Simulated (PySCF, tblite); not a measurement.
# C₅H₁₀GeS₂Si: geometry, infrared bands and NMR shifts

Wanted: the infrared bands and NMR shifts of C₅H₁₀GeS₂Si (`[GeH3][S][SiH2]Cc1cccs1`), by calculation.

Computed with tblite 0.8.0 and PySCF 2.14.0, with density-fitted response routines of our own, on a single molecule in the gas phase. Atoms count from 0, in the outputs and in this text.

### 1 The starting structure

19 atoms, charge 0, multiplicity 1; geometry from: force field or distance geometry start.

Bonds of the start (Å): Ge0–S1 2.25, S1–Si2 2.15, Si2–C3 1.86, C3–C4 1.48, C4–C5 1.34, C5–C6 1.35, C6–C7 1.36, C7–S8 1.84, S8–C4 1.64, Ge0–H9 1.55, Ge0–H10 1.55, Ge0–H11 1.55, Si2–H12 1.47, Si2–H13 1.47, C3–H14 1.12, C3–H15 1.13, C5–H16 1.12, C6–H17 1.12, C7–H18 1.09.

### 2 Geometry optimisation with GFN2-xTB

The job: settings as JSON, then the geometry in Å.

```
{"job": {"kind": "relax", "xc": "GFN2-xTB", "basis": "xTB"}, "charge": 0, "multiplicity": 1}
Ge     4.567300     0.384900    -0.416500
S      2.619300     1.245100    -1.149000
Si     1.036700    -0.136700    -0.696100
C     -0.220700     0.796100     0.312900
C     -1.613700     0.328000     0.117300
C     -2.277300    -0.639400     0.774400
C     -3.547900    -0.891500     0.411300
C     -4.058100    -0.141300    -0.597400
S     -2.628600     0.938800    -1.013300
H      5.028400    -0.762200    -1.347100
H      5.671300     1.469200    -0.460300
H      4.405100    -0.233200     1.000500
H      0.479400    -0.592200    -1.974500
H      1.608900    -1.264600     0.060700
H     -0.174900     1.893100     0.074300
H      0.099200     0.724400     1.395500
H     -1.776600    -1.204900     1.603700
H     -4.163400    -1.679900     0.911900
H     -5.064400    -0.224600    -1.000600
```

On the command line:

```console
> OMP_NUM_THREADS=1 python probes_run.py task.json out
```

This one command runs all jobs of the session in turn.

Log:

```text
step      E/eV     max force
  0    -706.07838    4.753
  1    -706.57360    1.697
  2    -706.69971    1.116
  3    -706.78468    0.747
  4    -706.82760    0.641
  5    -706.85634    0.555
  6    -706.87324    0.349
  7    -706.88442    0.370
  8    -706.89394    0.226
  9    -706.90081    0.210
 10    -706.90541    0.227
 11    -706.90818    0.178
 12    -706.91069    0.132
 13    -706.91336    0.130
 14    -706.91602    0.142
 15    -706.91838    0.134
 16    -706.92031    0.134
 17    -706.92194    0.132
 18    -706.92345    0.145
 19    -706.92490    0.123
 20    -706.92628    0.108
 21    -706.92753    0.081
 22    -706.92850    0.083
 23    -706.92916    0.051
 24    -706.92963    0.049
 25    -706.93009    0.050
 26    -706.93070    0.088
 27    -706.93156    0.107
 28    -706.93264    0.099
 29    -706.93376    0.089
 30    -706.93471    0.066
 31    -706.93546    0.076
 32    -706.93605    0.068
 33    -706.93655    0.062
 34    -706.93703    0.053
 35    -706.93758    0.076
 36    -706.93824    0.099
 37    -706.93893    0.089
 38    -706.93954    0.070
 39    -706.94012    0.075
 40    -706.94086    0.108
 41    -706.94189    0.125
 42    -706.94304    0.101
 43    -706.94399    0.069
 44    -706.94472    0.082
 45    -706.94544    0.098
 46    -706.94633    0.082
 47    -706.94731    0.078
 48    -706.94815    0.056
 49    -706.94884    0.088
 50    -706.94960    0.098
 51    -706.95066    0.088
 52    -706.95208    0.106
 53    -706.95355    0.081
 54    -706.95466    0.071
 55    -706.95539    0.067
 56    -706.95610    0.072
 57    -706.95716    0.084
 58    -706.95863    0.089
 59    -706.96020    0.091
 60    -706.96133    0.090
 61    -706.96230    0.091
 62    -706.96339    0.071
 63    -706.96474    0.059
 64    -706.96573    0.056
 65    -706.96689    0.072
 66    -706.96783    0.071
 67    -706.96884    0.088
 68    -706.97007    0.093
 69    -706.97120    0.088
 70    -706.97220    0.102
 71    -706.97329    0.091
 72    -706.97458    0.081
 73    -706.97592    0.074
 74    -706.97707    0.079
 75    -706.97803    0.064
 76    -706.97894    0.077
 77    -706.97982    0.073
 78    -706.98062    0.066
 79    -706.98119    0.061
 80    -706.98154    0.078
 81    -706.98207    0.055
 82    -706.98248    0.040
 83    -706.98274    0.045
 84    -706.98309    0.057
 85    -706.98348    0.056
 86    -706.98396    0.048
 87    -706.98444    0.043
 88    -706.98489    0.054
 89    -706.98535    0.060
 90    -706.98580    0.055
 91    -706.98619    0.040
 92    -706.98648    0.029
 93    -706.98670    0.029
 94    -706.98692    0.033
 95    -706.98713    0.036
 96    -706.98733    0.035
 97    -706.98754    0.034
 98    -706.98779    0.033
 99    -706.98808    0.047
100    -706.98840    0.054
101    -706.98876    0.055
102    -706.98922    0.050
103    -706.98969    0.050
104    -706.99042    0.061
105    -706.99152    0.095
106    -706.99307    0.117
107    -706.99471    0.095
108    -706.99588    0.074
109    -706.99554    0.159
110    -706.99726    0.066
111    -706.99777    0.060
112    -706.99911    0.057
113    -707.00049    0.065
114    -707.00218    0.060
115    -707.00335    0.051
116    -707.00403    0.058
117    -707.00432    0.036
118    -707.00451    0.037
119    -707.00482    0.044
120    -707.00515    0.038
121    -707.00562    0.039
122    -707.00586    0.036
123    -707.00629    0.048
124    -707.00667    0.058
125    -707.00714    0.049
126    -707.00770    0.065
127    -707.00830    0.074
128    -707.00911    0.052
129    -707.00974    0.053
130    -707.01026    0.048
131    -707.01079    0.047
132    -707.01125    0.059
133    -707.01181    0.063
134    -707.01261    0.065
135    -707.01422    0.079
136    -707.01513    0.086
137    -707.01627    0.075
138    -707.01638    0.101
139    -707.01767    0.081
140    -707.01830    0.073
141    -707.02002    0.084
142    -707.02116    0.103
143    -707.02228    0.083
144    -707.02328    0.072
145    -707.02399    0.067
146    -707.02456    0.074
147    -707.02513    0.062
148    -707.02567    0.043
149    -707.02596    0.035
150    -707.02621    0.029
151    -707.02642    0.032
152    -707.02660    0.031
153    -707.02687    0.025
154    -707.02712    0.029
155    -707.02729    0.025
156    -707.02740    0.023
157    -707.02748    0.021
158    -707.02756    0.018
159    -707.02763    0.020
160    -707.02771    0.021
161    -707.02781    0.022
162    -707.02791    0.024
163    -707.02801    0.024
164    -707.02809    0.018
165    -707.02816    0.015
166    -707.02822    0.013
167    -707.02828    0.014
168    -707.02832    0.016
169    -707.02836    0.013
170    -707.02840    0.013
171    -707.02847    0.018
172    -707.02856    0.021
173    -707.02865    0.019
174    -707.02872    0.014
175    -707.02878    0.014
176    -707.02883    0.016
177    -707.02890    0.018
178    -707.02897    0.017
179    -707.02904    0.020
180    -707.02909    0.019
181    -707.02914    0.017
182    -707.02920    0.017
183    -707.02927    0.018
184    -707.02934    0.018
185    -707.02942    0.024
186    -707.02952    0.029
187    -707.02966    0.033
188    -707.02986    0.032
189    -707.03010    0.034
190    -707.03034    0.036
191    -707.03053    0.032
192    -707.03071    0.025
193    -707.03088    0.024
194    -707.03103    0.030
195    -707.03118    0.031
196    -707.03131    0.058
197    -707.03152    0.036
198    -707.03177    0.035
199    -707.03229    0.057
200    -707.03245    0.051
201    -707.03271    0.046
202    -707.03298    0.043
203    -707.03311    0.020
204    -707.03322    0.022
205    -707.03327    0.014
206    -707.03332    0.014
207    -707.03338    0.014
208    -707.03342    0.016
209    -707.03346    0.014
210    -707.03350    0.016
211    -707.03355    0.016
212    -707.03361    0.017
213    -707.03366    0.019
214    -707.03369    0.016
215    -707.03372    0.011
216    -707.03374    0.012
217    -707.03375    0.008
```

Step by step: (not every step is listed)

| step | energy from step 0 (eV) | largest force (eV/Å) |
| --- | --- | --- |
| 0 | 0.0000 | 4.7528 |
| 1 | -0.4952 | 1.6971 |
| 2 | -0.6213 | 1.1159 |
| 3 | -0.7063 | 0.7471 |
| 4 | -0.7492 | 0.6406 |
| 5 | -0.7780 | 0.5548 |
| 6 | -0.7949 | 0.3487 |
| 7 | -0.8060 | 0.3702 |
| 8 | -0.8156 | 0.2256 |
| 28 | -0.8543 | 0.0991 |
| 48 | -0.8698 | 0.0562 |
| 68 | -0.8917 | 0.0927 |
| 88 | -0.9065 | 0.0538 |
| 108 | -0.9175 | 0.0740 |
| 128 | -0.9307 | 0.0524 |
| 148 | -0.9473 | 0.0431 |
| 168 | -0.9499 | 0.0157 |
| 188 | -0.9515 | 0.0318 |
| 208 | -0.9550 | 0.0157 |
| 212 | -0.9552 | 0.0175 |
| 213 | -0.9553 | 0.0186 |
| 214 | -0.9553 | 0.0158 |
| 215 | -0.9553 | 0.0114 |
| 216 | -0.9554 | 0.0122 |
| 217 | -0.9554 | 0.0083 |

Close pairs (by a distance rule), those that changed most:

| bond | before (Å) | after (Å) | change (Å) |
| --- | --- | --- | --- |
| C7–S8 | 1.839 | 1.724 | -0.116 |
| C4–S8 | 1.637 | 1.735 | +0.098 |
| C5–C6 | 1.345 | 1.415 | +0.070 |
| Ge0–S1 | 2.252 | 2.190 | -0.062 |
| Ge0–H10 | 1.548 | 1.496 | -0.052 |
| Ge0–H11 | 1.554 | 1.503 | -0.052 |
| C5–H16 | 1.122 | 1.076 | -0.046 |
| Ge0–H9 | 1.547 | 1.502 | -0.045 |

The next job starts from the end point, and lists it.

### 3 Vibrational analysis with GFN2-xTB

The job: settings as JSON, then the geometry in Å.

```
{"job": {"kind": "ir", "xc": "GFN2-xTB", "basis": "xTB"}, "charge": 0, "multiplicity": 1}
Ge     4.349161     0.057952    -0.696557
S      2.851580     1.350723     0.243360
Si     1.106445     0.220096    -0.325510
C     -0.369908     1.181420     0.385582
C     -1.605265     0.394780     0.180456
C     -2.344475    -0.284627     1.096121
C     -3.436635    -0.982842     0.528483
C     -3.508948    -0.833171    -0.815183
S     -2.240811     0.166840    -1.417849
H      4.126009    -0.042417    -2.178780
H      5.691675     0.660118    -0.427586
H      4.296955    -1.331640    -0.127327
H      1.046163     0.137861    -1.785516
H      1.193578    -1.119614     0.259634
H     -0.447898     2.148782    -0.113148
H     -0.233676     1.372981     1.450322
H     -2.123576    -0.283410     2.148766
H     -4.134891    -1.564978     1.102680
H     -4.225288    -1.239603    -1.500245
```

Log:

```text
mode    cm-1     km/mol
  1      19.7      1.64
  2      33.3      2.21
  3      39.5      0.79
  4      45.4      0.24
  5     101.4      0.09
  6     109.5      0.54
  7     119.3      1.18
  8     244.5      1.46
  9     291.7      1.90
 10     406.2     66.93
 11     435.4     22.42
 12     445.8      2.44
 13     481.2      6.48
 14     491.8     80.81
 15     527.4      3.30
 16     530.6    140.25
 17     560.6     21.25
 18     579.4     12.26
 19     680.3      4.72
 20     709.3    591.63
 21     728.4      5.45
 22     734.8     11.30
 23     750.7    217.52
 24     763.1     30.54
 25     774.8    367.24
 26     788.7     99.02
 27     810.5     18.22
 28     825.3    121.05
 29     842.7    164.64
 30     844.0      8.10
 31     845.9     25.55
 32    1051.2     17.88
 33    1074.3      0.35
 34    1084.0      1.98
 35    1171.6     12.81
 36    1196.1     62.70
 37    1208.6     25.03
 38    1342.6      5.83
 39    1437.8      6.86
 40    1485.8     34.29
 41    1578.6     12.50
 42    1923.9    112.15
 43    1999.8    412.58
 44    2048.9    375.11
 45    2238.2    291.05
 46    2256.3    117.01
 47    2968.9     16.50
 48    2987.8     24.32
 49    3123.2     17.59
 50    3132.9     29.33
 51    3168.3      8.95
```

Which atoms move in the most intense modes:

| cm⁻¹ | km/mol | atoms |
| --- | --- | --- |
| 531 | 140.2 | S1 21 %, H10 21 %, Si2 12 %, H9 12 % |
| 709 | 591.6 | H12 41 %, H13 40 % |
| 751 | 217.5 | H12 21 %, H13 20 %, H10 19 %, H9 18 % |
| 775 | 367.2 | H12 26 %, H13 18 %, H10 15 %, H9 10 % |
| 843 | 164.6 | H11 45 %, H9 44 % |
| 2000 | 412.6 | H9 50 %, H11 48 % |
| 2049 | 375.1 | H10 83 % |
| 2238 | 291.1 | H13 70 %, H12 26 % |

### 4 NMR shieldings: PBE0/pcSseg-1

Same as in step 3 but for these lines:

```diff
@@ -1,2 +1,2 @@
-{"job": {"kind": "ir", "xc": "GFN2-xTB", "basis": "xTB"}, "charge": 0, "multiplicity": 1}
+{"job": {"kind": "nmr", "xc": "PBE0", "basis": "pcSseg-1"}, "charge": 0, "multiplicity": 1}
 Ge     4.349161     0.057952    -0.696557
```

Level: GIAO PBE0/pcSseg-1 NMR shielding, non-relativistic, gas phase.

Log:

```text
coarse grid: 77080 points
cycle   1  E = -3358.1856123308  dE =  6.416e-01  |g| = 9.437e-01  |ddm| = 4.399e+00
cycle   2  E = -3358.1317572851  dE =  5.386e-02  |g| = 1.017e+00  |ddm| = 1.342e+00
cycle   3  E = -3358.2687462839  dE = -1.370e-01  |g| = 1.507e-01  |ddm| = 9.508e-01
cycle   4  E = -3358.2737038317  dE = -4.958e-03  |g| = 7.782e-02  |ddm| = 2.755e-01
cycle   5  E = -3358.2752104370  dE = -1.507e-03  |g| = 1.225e-02  |ddm| = 9.039e-02
cycle   6  E = -3358.2752509251  dE = -4.049e-05  |g| = 3.244e-03  |ddm| = 1.908e-02
cycle   7  E = -3358.2752533446  dE = -2.420e-06  |g| = 1.124e-03  |ddm| = 4.410e-03
final grid: 158216 points
cycle   8  E = -3358.2752973342  dE =  6.017e-07  |g| = 1.924e-03  |ddm| = 3.405e-03
cycle   9  E = -3358.2752946491  dE =  2.685e-06  |g| = 3.697e-03  |ddm| = 5.609e-03
cycle  10  E = -3358.2752982942  dE = -3.645e-06  |g| = 2.397e-04  |ddm| = 3.787e-03
cycle  11  E = -3358.2752983081  dE = -1.390e-08  |g| = 3.335e-05  |ddm| = 2.524e-04
cycle  12  E = -3358.2752983084  dE = -2.310e-10  |g| = 5.052e-06  |ddm| = 4.260e-05
converged SCF energy = -3358.2752983084

GIAO shielding tensors (ppm)
atom      isotropic    diamagn.    paramagn.     s11        s22        s33       span
  0 Ge    1501.997    2755.791   -1253.794   1377.858   1455.836   1672.298    294.440
  1 S      842.177    1059.799    -217.622    808.346    825.176    893.008     84.662
  2 Si     370.090     880.057    -509.967    334.429    352.016    423.826     89.397
  3 C      165.544     251.215     -85.671    143.184    159.569    193.878     50.695
  4 C       37.505     262.367    -224.862    -40.416     25.069    127.861    168.277
  5 C       58.798     249.088    -190.290    -18.461     55.477    139.378    157.839
  6 C       55.060     255.089    -200.029    -27.231     42.772    149.640    176.871
  7 C       54.593     264.596    -210.003    -34.527     58.251    140.056    174.583
  8 S      273.217    1057.938    -784.721    121.289    307.717    390.645    269.357
  9 H       27.331      28.282      -0.951     20.063     23.018     38.912     18.849
 10 H       27.258      27.642      -0.384     19.943     21.870     39.962     20.019
 11 H       27.348      28.488      -1.141     20.179     23.032     38.832     18.654
 12 H       26.762      30.765      -4.003     21.105     27.787     31.394     10.290
 13 H       27.166      31.191      -4.025     22.276     28.222     31.000      8.725
 14 H       28.726      30.432      -1.706     23.752     29.002     33.424      9.672
 15 H       28.801      32.176      -3.374     23.040     29.851     33.513     10.473
 16 H       24.824      32.387      -7.563     21.614     24.183     28.674      7.060
 17 H       24.685      29.454      -4.769     21.679     24.734     27.643      5.964
 18 H       24.733      30.785      -6.052     21.798     24.530     27.871      6.073
```

Wall time 91 s (1 thread of Intel Xeon at 2.70GHz, shared host); peak memory 1.2 GiB.

Shifts follow as δ = σ(reference) − σ, with reference shieldings (ppm) from runs at the same level and on the same kind of geometry: 1H TMS 31.72, 13C TMS 186.9, 29Si TMS 349.2, 33S CS2 504, 73Ge GeMe4 1331. The references are single molecules in the gas phase. Atoms listed in one row are averaged.

| atoms | environment | σ (ppm) | δ (ppm) |
| --- | --- | --- | --- |
| C4 | substituted aromatic carbon next to the ring sulfur | 37.5 | 149.4 |
| C7 | aromatic CH next to the ring sulfur | 54.6 | 132.3 |
| C6 | aromatic CH | 55.1 | 131.9 |
| C5 | aromatic CH | 58.8 | 128.1 |
| C3 | sp3 CH2 bonded to Si, on an aromatic ring | 165.5 | 21.4 |
| H17 | hydrogen on an aromatic CH | 24.69 | 7.03 |
| H18 | hydrogen on an aromatic CH next to the ring sulfur | 24.73 | 6.98 |
| H16 | hydrogen on an aromatic CH | 24.82 | 6.89 |
| H12, H13 | hydrogen on a silicon bonded to C, S | 26.96 | 4.75 |
| H9, H10, H11 | hydrogen on a germanium bonded to S | 27.31 | 4.40 |
| H14, H15 | hydrogen on an sp3 CH2 bonded to Si, on an aromatic ring | 28.76 | 2.95 |
| Ge0 | germanium bonded to S, 3 H | 1502 | -171 |
| S8 | aromatic ring sulfur | 273 | 231 |
| S1 | sulfur bonded to Ge, Si | 842 | -338 |
| Si2 | silicon bonded to C, S, 2 H | 370.1 | -20.9 |

The run also stored atomic charges by several schemes (e):

| atoms | Mulliken | IAO | Hirshfeld | ESP fit |
| --- | --- | --- | --- | --- |
| Ge0 | 0.12 | 0.44 | 0.29 | 0.23 |
| S1 | -0.46 | -0.42 | -0.19 | -0.35 |
| Si2 | 0.64 | 0.70 | 0.30 | 0.40 |
| C3 | -0.37 | -0.54 | -0.16 | -0.40 |
| C4 | -0.47 | -0.14 | -0.02 | -0.07 |
| C5 | 0.00 | -0.20 | -0.08 | -0.08 |
| C6 | -0.05 | -0.18 | -0.07 | -0.27 |
| C7 | -0.26 | -0.32 | -0.09 | -0.22 |
| S8 | 0.26 | 0.31 | 0.10 | 0.05 |

Mayer bond orders: Ge0–S1 1.03, S1–Si2 0.91, Si2–C3 0.89, C3–C4 1.03, C4–C5 1.56, C5–C6 1.26, C6–C7 1.60, C7–S8 1.15, S8–C4 1.16.

Ring of atoms C4, C5, C6, C7, S8: NICS(0) -11.9, NICS(1) -10.6, NICS(1)zz -24.8 ppm (means of both faces).

### 5 Results

| quantity | value |
| --- | --- |
| strongest single infrared mode (GFN2-xTB) | 709 cm⁻¹, 592 km/mol |
| zero-point energy (GFN2-xTB) | 77.3 kcal/mol |
| 13C shifts against TMS (PBE0/pcSseg-1) | 149.4, 132.3, 131.9, 128.1, 21.4 ppm |
| 1H shifts against TMS (PBE0/pcSseg-1, means over atoms taken as alike) | 7.03, 6.98, 6.89, 4.75, 4.40, 2.95 ppm |
| 73Ge shifts against GeMe4 (PBE0/pcSseg-1) | -171 ppm |
| 33S shifts against CS2 (PBE0/pcSseg-1) | 231, -338 ppm |
| 29Si shifts against TMS (PBE0/pcSseg-1) | -20.9 ppm |

What this shows: Relaxing lowered the energy by 0.955 eV in 217 steps; the close pair that moved most is C7–S8, from 1.839 to 1.724 Å. All 51 modes are real, so the xTB geometry is a minimum. The strongest single mode, at 709 cm⁻¹, moves mainly H12 and H13. Unscaled tight-binding wavenumbers are off by several per cent, some by more. Its intensities can rank the bands wrongly. At PBE0/pcSseg-1: The largest span, 294 ppm, is at Ge0, where the paramagnetic term is -1254 ppm. NICS(1)zz of -25 ppm above the planar ring from C4 marks a diatropic (aromatic) ring current. Spin-orbit coupling is left out, which matters for shieldings and couplings at and beside the heavy atoms.
